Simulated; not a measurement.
Working through energies of removing a hydrogen of C₂H₇NSi₂, SMILES NC#C[SiH2][SiH3]

With the program's Python interface.

The cells in order, each with its output:

**Cell 1**
```python
import dft
from ase import Atoms
```

**Cell 2**
```python
def total_energy(molecule, charge=0, unpaired=0):
    calc = (
        molecule.calculation()
        .basis(gaussian="def2-SVPD")
        .functional("B3LYP", dispersion="d3bj")
        .accuracy("medium")
    )
    if charge:
        calc = calc.charge(charge)
    if unpaired:
        calc = calc.spin("collinear", total=unpaired)
    report = calc.run(threads=1, backend="cpu").report
    if report["published_state_doubts"]:
        print("  doubts:", report["published_state_doubts"])
    return report["free_energy_ev"]

def without(molecule, index):
    rest = dft.Crystal.molecule()
    for i, site in enumerate(molecule.cartesian_sites):
        if i != index:
            rest = rest.atom(site.symbol, site.position_ang)
    return rest

atoms = Atoms(["N", "C", "C", "Si", "Si", "H", "H", "H", "H", "H", "H", "H"], positions=[
    [-0.8868, 3.1692, 0.2381],
    [-0.7739, 1.7668, 0.3071],
    [-0.6622, 0.5835, 0.3576],
    [-0.307, -1.2554, 0.4451],
    [1.4536, -1.8743, -0.8334],
    [-0.8467, 3.7053, 1.121],
    [-1.7892, 3.5064, -0.1907],
    [-1.5599, -1.9439, -0.061],
    [-0.1832, -1.6742, 1.9049],
    [2.6948, -1.2163, -0.2873],
    [1.2591, -1.4894, -2.2233],
    [1.6784, -3.3329, -0.7443],
])
c2h7nsi2 = dft.Crystal.molecule_from_ase(atoms)
```

**Cell 3**
```python
whole = total_energy(c2h7nsi2, 0)
hydrogen = total_energy(dft.Crystal.molecule().atom("H", (0, 0, 0)), 0, 1)
print(f"E(molecule) = {whole:.5f} eV, E(H) = {hydrogen:.5f} eV")
for index in [6, 8, 11]:
    radical = total_energy(without(c2h7nsi2, index), 0, 1)
    print(f"H{index}: homolysis {96.485332 * (radical + hydrogen - whole):.1f} kJ/mol")
    anion = total_energy(without(c2h7nsi2, index), -1)
    print(f"H{index}: loss of a proton {96.485332 * (anion - whole):.1f} kJ/mol")
```
Output:
```text
E(molecule) = -19425.48920 eV, E(H) = -13.63995 eV
H6: homolysis 412.2 kJ/mol
H6: loss of a proton 1538.7 kJ/mol
H8: homolysis 375.4 kJ/mol
H8: loss of a proton 1570.2 kJ/mol
H11: homolysis 383.7 kJ/mol
H11: loss of a proton 1578.9 kJ/mol
```

Notes:
- The settings weren't tested for convergence.
- The geometry is a force-field or estimated start, not a minimum of this method, and the basis set is short of its limit. All parts are taken at fixed geometry, without zero-point energy.
- b3lyp holds the VWN-RPA fit, as in Gaussian; the form of ORCA and Turbomole is b3lyp5.
- Wall time of the script: 72 s on 1 thread of Arm Neoverse V1, with other jobs on the host, peak memory 0.54 GiB.
